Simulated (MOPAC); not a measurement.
# PM7 run of C6H10O2 (ethyl crotonate)

What is the vertical ionisation energy of C6H10O2 (ethyl crotonate) at PM7? 

The calculation is run with MOPAC 23.2.5.

6 further runs of the same task are left out: 6 set aside as unsound or not needed.

### Step 1. The system as given

C6H10O2: 18 atoms, total charge 0, spin state singlet. SMILES: `C/C=C/C(=O)OCC`. The shape was relaxed beforehand at PM7. This is one conformer, not always the lowest.

Some bond lengths: C1–C2 1.485 Å, C2–C3 1.339 Å, C3–C4 1.467 Å, C4–O5 1.206 Å, C4–O6 1.361 Å, O6–C7 1.428 Å, C7–C8 1.520 Å, C1–H9 1.099 Å, C1–H10 1.102 Å, C1–H11 1.102 Å, C2–H12 1.095 Å, C3–H13 1.091 Å, C7–H14 1.105 Å, C7–H15 1.106 Å, C8–H16 1.097 Å, C8–H17 1.100 Å. Some angles: C1–C2–C3 122.9°, C2–C3–C4 123.2°, C3–C4–O5 126.8°, C3–C4–O6 111.1°, O5–C4–O6 122.0°, C4–O6–C7 117.4°, O6–C7–C8 109.9°, C1–C2–H12 115.3°, C3–C2–H12 121.8°, C2–C1–H9 113.4°.

### Step 2. The harmonic vibrations at PM7

job.mop reads:

```
PM7 THERMO FORCE THREADS=1 AUX(PRECISION=6)
ethyl crotonate

C -2.943290 1 1.653253 1 0.319818 1
C -1.665713 1 0.896141 1 0.324321 1
C -0.506811 1 1.423695 1 -0.088426 1
C 0.758555 1 0.681615 1 -0.092132 1
O 1.812882 1 1.052697 1 -0.545252 1
O 0.618672 1 -0.530143 1 0.511762 1
C 1.763092 1 -1.383415 1 0.544519 1
C 1.952022 1 -2.047095 1 -0.809730 1
H -2.843582 1 2.674024 1 -0.076103 1
H -3.355048 1 1.740959 1 1.338074 1
H -3.706210 1 1.143421 1 -0.289574 1
H -1.733729 1 -0.133448 1 0.691643 1
H -0.414654 1 2.445534 1 -0.460749 1
H 2.650544 1 -0.803033 1 0.856377 1
H 1.479145 1 -2.100398 1 1.337540 1
H 1.024976 1 -2.518385 1 -1.157393 1
H 2.249076 1 -1.310194 1 -1.570830 1
H 2.730335 1 -2.816875 1 -0.773697 1
```

Started as:

```
$ mopac job.mop
```

job.out:

```text
MOPAC v23.2.5
PM7 CALCULATION RESULTS
[...]
           Empirical Formula: C6 H10 O2  =    18 atoms
      MOLECULAR POINT GROUP   :   C1
[...]
 DIPOLE           X         Y         Z       TOTAL
 POINT-CHG.    -1.878    -2.577    -0.010     3.189
 HYBRID         0.008     0.051    -0.088     0.102
 SUM           -1.870    -2.527    -0.098     3.145
          GRADIENT NORM =   0.13900
[...]
          ZERO POINT ENERGY      88.093 KCAL/MOL
[...]
 FREQUENCY            41.33         C  7 -- C  8         +19.0% (999.0%)      0.0%
[...]
 FREQUENCY            70.57         C  7 -- C  8         +15.1% (516.7%)      0.0%
[...]
 FREQUENCY          2728.06         C  2 -- H 12         +77.1% ( 89.1%)     99.9%
[...]
 FREQUENCY          2754.46         C  3 -- H 13         +78.0% ( 88.7%)    100.0%
[...]
 FREQUENCY          2777.50         C  1 -- H  9         +35.2% ( 57.1%)     96.0%
[...]
 FREQUENCY          2781.79         C  8 -- H 16         +35.2% ( 57.0%)     95.8%
[...]
   TEMP. (K)   PARTITION FUNCTION   H.O.F.    ENTHALPY  HEAT CAPACITY ENTROPY
                                   KCAL/MOL   CAL/MOLE    CAL/K/MOL  CAL/K/MOL
 298.00  VIB.     0.2246D+04                  4450.9347    26.9642    30.2712
         ROT.     0.4224D+06                   888.2803     2.9808    28.7226
         INT.     0.9488D+09                  5339.2150    29.9450    58.9938
         TRA.     0.1179D+28                  1480.4672     4.9680    40.1101
         TOT.                      -89.267    6819.6822    34.9130    99.1039
 200.00  VIB.     0.1706D+03                  2201.3903    19.2225    21.2197
         ROT.     0.2323D+06                   596.1613     2.9808    27.5339
[...]
           FORCE CONSTANT IN CARTESIAN COORDINATES (Millidynes/A)
    ATOM   CHEMICAL       X               Y               Z
   NUMBER   SYMBOL  FORCE CONSTANT  FORCE CONSTANT  FORCE CONSTANT
      1       C        7.692581        6.425624        5.976989
      2       C       10.334004       12.047055        2.634129
      3       C       10.364197       12.254920        2.192467
      4       C       12.133341       12.913746        2.654759
      5       O        5.604441        9.549347        0.480233
      6       O        7.200681        6.796863        0.991622
      7       C        6.903719        6.902244        7.068543
      8       C        6.640095        6.336759        6.980481
      9       H        1.390581        3.489000        0.554819
     10       H        1.236357        1.252885        2.834102
[...]
 * JOB ENDED NORMALLY *
[...]
```

Wall time 0.44 s (1 thread of Arm Neoverse V2, shared host).

### Step 3. The doublet cation: the energy at PM7

calc.mop reads:

```
PM7 DISP 1SCF CHARGE=1 DOUBLET AUX(PRECISION=9) THREADS=1
PM7 energy

C     -2.943290 1     1.653253 1     0.319818 1
C     -1.665713 1     0.896141 1     0.324321 1
C     -0.506811 1     1.423695 1    -0.088426 1
C      0.758555 1     0.681615 1    -0.092132 1
O      1.812882 1     1.052697 1    -0.545252 1
O      0.618672 1    -0.530143 1     0.511762 1
C      1.763092 1    -1.383415 1     0.544519 1
C      1.952022 1    -2.047095 1    -0.809730 1
H     -2.843582 1     2.674024 1    -0.076103 1
H     -3.355048 1     1.740959 1     1.338074 1
H     -3.706210 1     1.143421 1    -0.289574 1
H     -1.733729 1    -0.133448 1     0.691643 1
H     -0.414654 1     2.445534 1    -0.460749 1
H      2.650544 1    -0.803033 1     0.856377 1
H      1.479145 1    -2.100398 1     1.337540 1
H      1.024976 1    -2.518385 1    -1.157393 1
H      2.249076 1    -1.310194 1    -1.570830 1
H      2.730335 1    -2.816875 1    -0.773697 1
```

Started as:

```
$ mopac calc.mop
```

calc.out (excerpt; [...] marks lines left out):

```text
MOPAC v23.2.5
PM7 CALCULATION RESULTS
[...]
           Empirical Formula: C6 H10 O2  =    18 atoms
      MOLECULAR POINT GROUP   :   C1
[...]
     SCF FIELD WAS ACHIEVED
[...]
                              SUM =        137.68375 KCAL/MOL = FINAL HEAT OF FORMATION
          TOTAL ENERGY            =      -1452.89148 EV
          ELECTRONIC ENERGY       =      -6360.34604 EV
          CORE-CORE REPULSION     =       4907.45456 EV
          COSMO AREA              =        163.63 SQUARE ANGSTROMS
          COSMO VOLUME            =        153.17 CUBIC ANGSTROMS
          IONIZATION POTENTIAL    =         15.415891 EV
          ALPHA SOMO LUMO (EV)    =        -15.484 -5.892
          BETA  SOMO LUMO (EV)    =        -15.416 -8.995
          NO. OF ALPHA ELECTRONS  =         23
          NO. OF BETA  ELECTRONS  =         22
          MOLECULAR WEIGHT        =        114.1438         POINT GROUP:  C1
[...]
                             CARTESIAN COORDINATES
   1    C       -2.943290000     1.653253000     0.319818000
[...]
              NET ATOMIC CHARGES AND DIPOLE CONTRIBUTIONS
  ATOM NO.   TYPE          CHARGE      No. of ELECS.   s-Pop       p-Pop
    1          C          -0.476966        4.4770     1.05397     3.42300
    2          C           0.160472        3.8395     1.12106     2.71846
    3          C          -0.356426        4.3564     1.07431     3.28211
    4          C           0.416061        3.5839     1.15393     2.43001
    5          O           0.120760        5.8792     1.89842     3.98082
    6          O          -0.211191        6.2112     1.88184     4.32935
    7          C          -0.062118        4.0621     1.10767     2.95445
    8          C          -0.479428        4.4794     1.05893     3.42049
    9          H           0.188173        0.8118     0.81183
   10          H           0.206514        0.7935     0.79349
   11          H           0.205082        0.7949     0.79492
   12          H           0.169626        0.8304     0.83037
[...]
 DIPOLE           X         Y         Z       TOTAL
 POINT-CHG.    -0.692     0.398     0.268     0.842
 HYBRID         0.529    -0.092    -0.052     0.539
 SUM           -0.163     0.306     0.216     0.409
[...]
                    (S**2)  =    0.766771
[...]
 * JOB ENDED NORMALLY *
[...]
```

Run time: 0.08 s. Hardware: 1 thread of Arm Neoverse V2, shared host.

### Step 4. Results

Level: PM7.

| quantity | value |
| --- | --- |
| run 2, PM7: heat of formation | -89.3 kcal/mol |
| run 2, PM7: lowest harmonic wavenumber | 41 cm⁻¹ |
| run 2, PM7: highest harmonic wavenumber | 2782 cm⁻¹ |
| run 2, PM7: zero-point energy | 368.6 kJ/mol |
| doublet cation: total energy | -53.39278 Eh |
| doublet cation: HOMO energy (over α and β) | -15.42 eV |
| doublet cation: LUMO energy (over α and β) | -8.99 eV |
| doublet cation: dispersion energy | -6.55 kJ/mol |
| doublet cation: heat of formation | 137.7 kcal/mol |
| doublet cation: ⟨S²⟩ | 0.767 |
| vertical ionisation energy (to the doublet cation) | 9.842 eV |

In words: The vertical ionisation energy comes to 9.84 eV (950 kJ/mol). All 48 modes (run 2, PM7) are real, so the shape is a minimum at this level.
